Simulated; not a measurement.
# The Ta atom under PBE: one spin start

What energy and moment does a lone tantalum atom take? It is solved at Γ with spin polarisation and no symmetry, from 1 unpaired electron. The moment is free to change.

Program: an electronic-structure code. Level of theory: DFT PBE, plane waves (420 eV) with PAW, scalar-relativistic. These are calculated values, not measurements.

### 1 Starting point

Periodic box: 14.0 × 14.4 × 14.8 Å.

As a file:

```
CELL_PARAMETERS angstrom
14.00000 0.00000 0.00000
0.00000 14.40000 0.00000
0.00000 0.00000 14.80000
ATOMIC_POSITIONS crystal
Ta 0.50000 0.50000 0.50000
```

### 2 From a moment of 1 μB

input.yaml reads:

```yaml
crystal:
  lattice:
    - [14.0, 0.0, 0.0]
    - [0.0, 14.4, 0.0]
    - [0.0, 0.0, 14.8]
  atoms:
    - { symbol: Ta, position: [0.5, 0.5, 0.5], spin: 1.0 }
  symmetry: { detect: false, time_reversal: true }
hamiltonian:
  xc: pbe
  pseudopotentials:
    kind: paw
    paw:
      Ta: "pseudopotentials/Ta.paw"
basis:
  ecutwfc: 420
  fft_grid_basis: typed
kpoints:
  mp_grid: { grid: [1, 1, 1], shift: [0, 0, 0] }
magnetization:
  spin_polarized: true
scf:
  occupations: { method: fermi_dirac, width: 0.01 }
```

Launch:

```sh
$ dft run input.yaml --threads 4 --pin off --max-ram 8192MiB --backend cpu --events-out ev --progress --plain --runs-dir out
```

What it wrote, shortened:

```text
Warning: RAYON_NUM_THREADS=4 ignored (pool sized by the plan → 4); use --threads N
[...]
Pseudopotentials: kind: paw
Pseudopotential: Ta, paw, valence charge 13, recommended cutoff 420 eV (normal), <dir>
Functional definition: PBE
[...]
Crystal: 1 atoms, lattice volume = 2983.680 Å³
Basis set: ecut = 420 eV, 58327 PW (Γ)
Bands: 11, of which v1, the nominal top of the filled ones, is band 7 counted from 1 (6 counted from 0)
Symmetry: 1 space group operations
k-points: 1
[...]
Starting moments: Σ|m| = 1 μB on 1 of 1 site
[...]
SCF iter   1: F=—  HF=-9923.936571 eV  |F-HF|=—  |Δ(HF+E_count)|=         —  Δρ=4.68e-3 (↑4.68e-3 ↓4.59e-3)  dr2=8.89e-4  dr2_m=5.88e-1  M=3.000 μB ∫|m|=3.004 μB  β_m=0.30  ethr=5.66e-6  ⟨swp⟩=4.0  Hψ=200  notcnv=0
[...]
spin=Collinear: Resta preconditioning applied to the charge; magnetization (m = ρ↑ − ρ↓) channel mixes plain (no charge-response kernel on spin).
[...]
SCF iter  10: F=-9924.116789 eV  HF=-9924.116789 eV  |F-HF|=2.17e-8  |Δ(HF+E_count)|=   2.26e-7  Δρ=4.57e-7 (↑4.57e-7 ↓1.00e-7)  dr2=7.00e-9  dr2_m=1.25e-9  M=3.000 μB ∫|m|=3.021 μB  ethr=2.79e-10  ⟨swp⟩=1.0  Hψ=66  notcnv=0
[...]
iteration 10: the least curvature of the free energy that was read at this close is 0.001 (0.089 in the run's own bands): near zero (its residual is 0.001), and the free energy falls along no way that was tried (none was if the reading's last walks met no value under 0.05)
SCF converged after 10 iterations
Magnetization: 3.0000 μB (8.0000 up, 5.0000 down)
Absolute magnetization: 3.0219 μB (∫|ρ↑−ρ↓|, with the PAW one-centre terms)
Spin contamination: 0.0061 ħ² per cell (⟨S²⟩ above its minimum at these occupations)
Per-site moments (μB) at R_I (Å): [(3.0000313221034514, 5.775)]
Free energy (F): -9924.116789 eV
[...]
E sigma→0 (E₀):  -9924.116789 eV
Fermi energy:    -3.880247 eV
[...]
--- Band table (eV) ---
  k-point 0 ↑: bands = ["-72.9280", "-39.5451", "-39.5450", "-39.5450", "-5.6327", "-4.1947", "-4.1946", "-4.1946", "-3.5699", "-3.5699", "-1.3978"]
[...]
```

Wall time 13 s (4 threads of AMD EPYC 9R45 (Zen 5), shared host); peak memory 1.7 GiB.

### 3 Summary of results

```
           quantity         value
start 1: end moment       3.00 μB
 gap between levels       0.62 eV
          above bcc  8.13 eV/atom
```

The moment moves from 1 to 3.00 μB. It lies 8.13 eV above the element's usual form at the same level (bcc, from a run of its own). If this is the atom's lowest state, that is the cohesive energy, without zero-point motion or spin-orbit coupling.
